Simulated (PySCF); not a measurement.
# AgI6 (-4): ligand-field states

Aim: compute the ligand-field states of AgI6 (-4).

Programs: PySCF 2.14.0, with routines of our own; each step states its level. All values are computed. Atoms count from 0.

## 1. The starting structure

7 atoms, charge -4, states of the metal's open shell are computed; geometry from: model geometry, bond lengths from ionic radii.

## 2. Ligand-field states: state-averaged CASSCF in water

The job: settings as JSON, then the geometry in Å.

```
{"job": {"kind": "lf", "basis": {"metal": "x2c-TZVPall", "ligand": "x2c-SVPall"}, "nevpt": true, "solvent": "water"}, "charge": -4, "metal": "Ag", "open_shell": "d9"}
Ag     0.000000     0.000000     0.000000
I      0.000000     0.000000     3.000000
I      0.000000     0.000000    -3.000000
I      3.000000     0.000000     0.000000
I     -3.000000     0.000000     0.000000
I      0.000000     3.000000     0.000000
I     -0.000000    -3.000000     0.000000
```

Method: state-averaged CASSCF of the metal d shell, SC-NEVPT2 on the averaged canonical orbitals, state-interaction spin-orbit coupling.

Launch:

```
$ OMP_NUM_THREADS=1 python lf_run.py task.json out
```

This one command runs all jobs of the session in turn.

Standard output:

```text
basis functions 279, electrons 369, active (9e, 5o)
stage 1: DIIS on the effective Fock matrix, level shift 0.30
cycle   1  E = -47984.4586558164  dE = -4.798e+04  max|g| = 1.403e+00
cycle   2  E = -47985.7537247661  dE = -1.295e+00  max|g| = 9.530e-01
cycle   3  E = -47985.9953260198  dE = -2.416e-01  max|g| = 4.912e-01
cycle   4  E = -47985.9399539378  dE =  5.537e-02  max|g| = 1.174e-01
cycle   5  E = -47985.9370470936  dE =  2.907e-03  max|g| = 1.690e-01
cycle   6  E = -47985.9335306382  dE =  3.516e-03  max|g| = 2.106e-01
cycle   7  E = -47985.9646675270  dE = -3.114e-02  max|g| = 1.517e-01
cycle   8  E = -47985.9982928993  dE = -3.363e-02  max|g| = 1.341e-01
cycle   9  E = -47986.0245858599  dE = -2.629e-02  max|g| = 1.017e-01
cycle  10  E = -47986.0353695716  dE = -1.078e-02  max|g| = 5.928e-02
cycle  11  E = -47986.0408073548  dE = -5.438e-03  max|g| = 3.914e-02
...
cycle  34  E = -47986.0612071860  dE = -4.002e-03  max|g| = 7.354e-03
cycle  35  E = -47986.0622660767  dE = -1.059e-03  max|g| = 8.672e-03
cycle  36  E = -47986.0643552889  dE = -2.089e-03  max|g| = 1.347e-02
cycle  37  E = -47986.0645384458  dE = -1.832e-04  max|g| = 6.399e-03
cycle  38  E = -47986.0645984378  dE = -5.999e-05  max|g| = 1.131e-03
cycle  39  E = -47986.0646052906  dE = -6.853e-06  max|g| = 1.012e-03
cycle  40  E = -47986.0646107627  dE = -5.472e-06  max|g| = 5.241e-04
cycle  41  E = -47986.0646112711  dE = -5.084e-07  max|g| = 2.537e-04
cycle  42  E = -47986.0646113778  dE = -1.067e-07  max|g| = 5.632e-05
cycle  43  E = -47986.0646113806  dE = -2.823e-09  max|g| = 1.625e-05
cycle  44  E = -47986.0646113809  dE = -2.910e-10  max|g| = 2.329e-06
converged average energy = -47986.0646113809

 mult deg   label        CASSCF/cm-1   NEVPT2/cm-1
   2   2   2Eg                 0.0           0.0
   2   3   2T2g             8271.2       16969.5

spin-orbit levels / cm-1
      0.00  x4  2Eg 0.99
  15360.21  x2  2T2g 1.00
  18141.64  x4  2T2g 0.99
```

Wall time 8.8 min (1 thread of Arm Neoverse N1, shared host); peak memory 0.68 GiB.

Warnings kept with the result: strongly covalent, metal-shell active space is small for this complex.

Key values:

```tsv
quantity	value
spin-orbit constant ζ	1414 cm⁻¹
```

Powder susceptibility:

```tsv
T (K)	χT (cm³ K/mol)	μ(eff)
2	0.466	1.93
5	0.466	1.93
10	0.466	1.93
20	0.467	1.93
30	0.467	1.93
50	0.468	1.93
75	0.469	1.94
100	0.470	1.94
150	0.472	1.94
200	0.474	1.95
250	0.476	1.95
300	0.477	1.95
```

## 3. Ligand-field states: state-averaged CASSCF (bond length × 0.92) in water

The job: settings as JSON, then the geometry in Å.

```
{"job": {"kind": "lf", "basis": {"metal": "x2c-TZVPall", "ligand": "x2c-SVPall"}, "nevpt": true, "solvent": "water", "reuse": true}, "charge": -4, "metal": "Ag", "open_shell": "d9"}
Ag     0.000000     0.000000     0.000000
I      0.000000     0.000000     2.760000
I      0.000000     0.000000    -2.760000
I      2.760000     0.000000     0.000000
I     -2.760000     0.000000     0.000000
I      0.000000     2.760000     0.000000
I     -0.000000    -2.760000     0.000000
```

Method: state-averaged CASSCF of the metal d shell, SC-NEVPT2 on the averaged canonical orbitals, state-interaction spin-orbit coupling.

Standard output:

```text
basis functions 279, electrons 369, active (9e, 5o)
start from the orbitals of the previous structure
stage 1: DIIS on the effective Fock matrix, level shift 0.30
cycle   1  E = -47978.7994117197  dE = -4.798e+04  max|g| = 8.415e+00
cycle   2  E = -47985.5028333423  dE = -6.703e+00  max|g| = 6.002e-01
cycle   3  E = -47985.8781214266  dE = -3.753e-01  max|g| = 2.154e-01
cycle   4  E = -47985.8822566304  dE = -4.135e-03  max|g| = 1.356e-01
cycle   5  E = -47985.9101835805  dE = -2.793e-02  max|g| = 5.993e-02
cycle   6  E = -47985.8238362762  dE =  8.635e-02  max|g| = 1.489e-01
cycle   7  E = -47985.8258383430  dE = -2.002e-03  max|g| = 1.411e-01
cycle   8  E = -47985.7909798151  dE =  3.486e-02  max|g| = 2.359e-01
cycle   9  E = -47985.8206644636  dE = -2.968e-02  max|g| = 1.882e-01
cycle  10  E = -47985.8870444186  dE = -6.638e-02  max|g| = 1.402e-01
cycle  11  E = -47985.9118398593  dE = -2.480e-02  max|g| = 1.221e-01
cycle  12  E = -47985.9457406418  dE = -3.390e-02  max|g| = 5.683e-02
cycle  13  E = -47985.9223932994  dE =  2.335e-02  max|g| = 4.012e-02
cycle  14  E = -47985.9011119543  dE =  2.128e-02  max|g| = 2.622e-02
cycle  15  E = -47985.9059129090  dE = -4.801e-03  max|g| = 2.933e-02
stage 2: quasi-Newton rotations from the point of smallest gradient
cycle  17  E = -47985.9085494935  dE = -7.438e-03  max|g| = 4.016e-02
cycle  18  E = -47985.9309736301  dE = -2.242e-02  max|g| = 6.122e-02
cycle  19  E = -47985.9531219634  dE = -2.215e-02  max|g| = 6.978e-02
cycle  21  E = -47985.9678193245  dE = -1.470e-02  max|g| = 5.986e-02
cycle  22  E = -47985.9742732083  dE = -6.454e-03  max|g| = 1.684e-02
cycle  23  E = -47985.9776614381  dE = -3.388e-03  max|g| = 1.076e-02
cycle  24  E = -47985.9782287036  dE = -5.673e-04  max|g| = 6.363e-03
cycle  25  E = -47985.9782869728  dE = -5.827e-05  max|g| = 2.654e-03
cycle  26  E = -47985.9783127724  dE = -2.580e-05  max|g| = 2.211e-03
cycle  27  E = -47985.9783252292  dE = -1.246e-05  max|g| = 1.581e-03
cycle  28  E = -47985.9783287882  dE = -3.559e-06  max|g| = 7.096e-04
cycle  29  E = -47985.9783295701  dE = -7.819e-07  max|g| = 3.163e-04
cycle  30  E = -47985.9783296267  dE = -5.659e-08  max|g| = 1.101e-04
cycle  31  E = -47985.9783296329  dE = -6.235e-09  max|g| = 3.078e-05
cycle  32  E = -47985.9783296336  dE = -6.257e-10  max|g| = 1.233e-05
cycle  33  E = -47985.9783296337  dE = -1.019e-10  max|g| = 3.168e-06
converged average energy = -47985.9783296337

 mult deg   label        CASSCF/cm-1   NEVPT2/cm-1
   2   2   2Eg                 0.0           0.0
   2   3   2T2g            14141.0       24335.4

spin-orbit levels / cm-1
      0.00  x4  2Eg 1.00
  22646.07  x2  2T2g 1.00
  25357.56  x4  2T2g 1.00
```

Run time: 6.5 min. Hardware: 1 thread of Arm Neoverse N1, shared host; peak memory 0.73 GiB.

Warnings kept with the result: strongly covalent, metal-shell active space is small for this complex.

In short:

```tsv
quantity	value
spin-orbit constant ζ	1227 cm⁻¹
```

Powder susceptibility:

```tsv
T (K)	χT (cm³ K/mol)	μ(eff)
2	0.421	1.83
20	0.421	1.83
100	0.423	1.84
300	0.427	1.85
```

## 4. Ligand-field states: state-averaged CASSCF (bond length × 0.95) in water

The job: settings as JSON, then the geometry in Å.

```
{"job": {"kind": "lf", "basis": {"metal": "x2c-TZVPall", "ligand": "x2c-SVPall"}, "nevpt": true, "solvent": "water", "reuse": true}, "charge": -4, "metal": "Ag", "open_shell": "d9"}
Ag     0.000000     0.000000     0.000000
I      0.000000     0.000000     2.850000
I      0.000000     0.000000    -2.850000
I      2.850000     0.000000     0.000000
I     -2.850000     0.000000     0.000000
I      0.000000     2.850000     0.000000
I     -0.000000    -2.850000     0.000000
```

With the program's defaults for keys left out, this is: state-averaged CASSCF of the metal d shell, SC-NEVPT2 on the averaged canonical orbitals, state-interaction spin-orbit coupling.

Standard output:

```text
basis functions 279, electrons 369, active (9e, 5o)
start from the orbitals of the previous structure
stage 1: DIIS on the effective Fock matrix, level shift 0.30
cycle   1  E = -47984.2552542856  dE = -4.798e+04  max|g| = 4.374e+00
cycle   2  E = -47985.9352109942  dE = -1.680e+00  max|g| = 3.567e-01
cycle   3  E = -47986.0091482313  dE = -7.394e-02  max|g| = 1.376e-01
cycle   4  E = -47986.0155200361  dE = -6.372e-03  max|g| = 5.703e-02
cycle   5  E = -47986.0164628037  dE = -9.428e-04  max|g| = 3.324e-02
cycle   6  E = -47986.0212941880  dE = -4.831e-03  max|g| = 2.031e-02
cycle   7  E = -47986.0218232068  dE = -5.290e-04  max|g| = 3.005e-02
cycle   8  E = -47986.0226408693  dE = -8.177e-04  max|g| = 2.100e-02
cycle   9  E = -47986.0214656012  dE =  1.175e-03  max|g| = 1.862e-02
cycle  10  E = -47986.0188117179  dE =  2.654e-03  max|g| = 1.751e-02
cycle  11  E = -47986.0072172568  dE =  1.159e-02  max|g| = 2.397e-02
cycle  12  E = -47985.9757691119  dE =  3.145e-02  max|g| = 4.575e-02
cycle  13  E = -47985.9462532278  dE =  2.952e-02  max|g| = 1.132e-01
cycle  14  E = -47985.9361004052  dE =  1.015e-02  max|g| = 1.601e-01
cycle  15  E = -47985.9369539494  dE = -8.535e-04  max|g| = 1.471e-01
stage 2: quasi-Newton rotations from the point of smallest gradient
cycle  17  E = -47986.0208725390  dE = -2.061e-03  max|g| = 1.389e-02
cycle  18  E = -47986.0229796240  dE = -2.107e-03  max|g| = 1.566e-02
cycle  19  E = -47986.0232695292  dE = -2.899e-04  max|g| = 4.507e-03
cycle  20  E = -47986.0233018115  dE = -3.228e-05  max|g| = 1.213e-03
cycle  21  E = -47986.0233077587  dE = -5.947e-06  max|g| = 5.680e-04
cycle  22  E = -47986.0233117159  dE = -3.957e-06  max|g| = 4.955e-04
cycle  23  E = -47986.0233128575  dE = -1.142e-06  max|g| = 2.275e-04
cycle  24  E = -47986.0233130829  dE = -2.254e-07  max|g| = 6.055e-05
cycle  25  E = -47986.0233131015  dE = -1.852e-08  max|g| = 1.112e-05
cycle  26  E = -47986.0233131023  dE = -7.931e-10  max|g| = 4.263e-06
converged average energy = -47986.0233131023

 mult deg   label        CASSCF/cm-1   NEVPT2/cm-1
   2   2   2Eg                 0.0           0.0
   2   3   2T2g            11432.5       21121.5

spin-orbit levels / cm-1
      0.00  x4  2Eg 1.00
  19462.25  x2  2T2g 1.00
  22197.51  x2  2T2g 1.00
  22197.54  x2  2T2g 1.00
```

It took 5.4 min on 1 thread of Arm Neoverse N1, shared host; peak memory 0.71 GiB.

Warnings kept with the result: strongly covalent, metal-shell active space is small for this complex.

In short:

```tsv
quantity	value
spin-orbit constant ζ	1316 cm⁻¹
```

Powder susceptibility:

```tsv
T (K)	χT (cm³ K/mol)	μ(eff)
2	0.437	1.87
20	0.437	1.87
100	0.440	1.88
300	0.445	1.89
```

## 5. Ligand-field states: state-averaged CASSCF (bond length × 0.98) in water

The job: settings as JSON, then the geometry in Å.

```
{"job": {"kind": "lf", "basis": {"metal": "x2c-TZVPall", "ligand": "x2c-SVPall"}, "nevpt": true, "solvent": "water", "reuse": true}, "charge": -4, "metal": "Ag", "open_shell": "d9"}
Ag     0.000000     0.000000     0.000000
I      0.000000     0.000000     2.940000
I      0.000000     0.000000    -2.940000
I      2.940000     0.000000     0.000000
I     -2.940000     0.000000     0.000000
I      0.000000     2.940000     0.000000
I     -0.000000    -2.940000     0.000000
```

Level: state-averaged CASSCF of the metal d shell, SC-NEVPT2 on the averaged canonical orbitals, state-interaction spin-orbit coupling.

Standard output:

```text
basis functions 279, electrons 369, active (9e, 5o)
start from the orbitals of the previous structure
stage 1: DIIS on the effective Fock matrix, level shift 0.30
cycle   1  E = -47984.7758807381  dE = -4.798e+04  max|g| = 3.786e+00
cycle   2  E = -47985.9837520147  dE = -1.208e+00  max|g| = 3.438e-01
cycle   3  E = -47986.0396899520  dE = -5.594e-02  max|g| = 1.253e-01
cycle   4  E = -47986.0468884958  dE = -7.199e-03  max|g| = 3.644e-02
cycle   5  E = -47986.0279099339  dE =  1.898e-02  max|g| = 6.173e-02
cycle   6  E = -47986.0036822009  dE =  2.423e-02  max|g| = 1.404e-01
cycle   7  E = -47985.9926908036  dE =  1.099e-02  max|g| = 1.736e-01
cycle   8  E = -47985.9938138317  dE = -1.123e-03  max|g| = 1.653e-01
cycle   9  E = -47985.9985091465  dE = -4.695e-03  max|g| = 1.492e-01
cycle  10  E = -47986.0072233633  dE = -8.714e-03  max|g| = 1.189e-01
cycle  11  E = -47986.0107828891  dE = -3.560e-03  max|g| = 1.067e-01
cycle  12  E = -47986.0114831891  dE = -7.003e-04  max|g| = 1.054e-01
cycle  13  E = -47986.0126645530  dE = -1.181e-03  max|g| = 1.043e-01
cycle  14  E = -47986.0150016637  dE = -2.337e-03  max|g| = 9.902e-02
cycle  15  E = -47986.0188338814  dE = -3.832e-03  max|g| = 8.641e-02
stage 2: quasi-Newton rotations from the point of smallest gradient
cycle  17  E = -47986.0492814975  dE = -2.393e-03  max|g| = 2.320e-02
cycle  18  E = -47986.0498398076  dE = -5.583e-04  max|g| = 9.570e-03
cycle  19  E = -47986.0500347650  dE = -1.950e-04  max|g| = 3.680e-03
cycle  20  E = -47986.0502821321  dE = -2.474e-04  max|g| = 4.179e-03
cycle  21  E = -47986.0503195114  dE = -3.738e-05  max|g| = 2.595e-03
cycle  22  E = -47986.0503287620  dE = -9.251e-06  max|g| = 2.949e-04
cycle  23  E = -47986.0503293346  dE = -5.726e-07  max|g| = 1.238e-04
cycle  24  E = -47986.0503295410  dE = -2.065e-07  max|g| = 1.267e-04
cycle  25  E = -47986.0503296325  dE = -9.150e-08  max|g| = 7.494e-05
cycle  26  E = -47986.0503296551  dE = -2.254e-08  max|g| = 2.752e-05
cycle  27  E = -47986.0503296582  dE = -3.100e-09  max|g| = 8.988e-06
converged average energy = -47986.0503296582

 mult deg   label        CASSCF/cm-1   NEVPT2/cm-1
   2   2   2Eg                 0.0           0.0
   2   3   2T2g             9320.5       18366.1

spin-orbit levels / cm-1
      0.00  x2  2Eg 0.99
      0.08  x2  2Eg 0.99
  16738.65  x2  2T2g 1.00
  19502.24  x2  2T2g 0.99
  19502.27  x2  2T2g 0.99
```

Wall time 5.4 min (1 thread of Arm Neoverse N1, shared host); peak memory 0.72 GiB.

Warnings kept with the result: strongly covalent, metal-shell active space is small for this complex.

In short:

```tsv
quantity	value
spin-orbit constant ζ	1384 cm⁻¹
```

Powder susceptibility:

```tsv
T (K)	χT (cm³ K/mol)	μ(eff)
2	0.455	1.91
20	0.456	1.91
100	0.458	1.91
300	0.465	1.93
```

(Continued in part 2 of 2.)
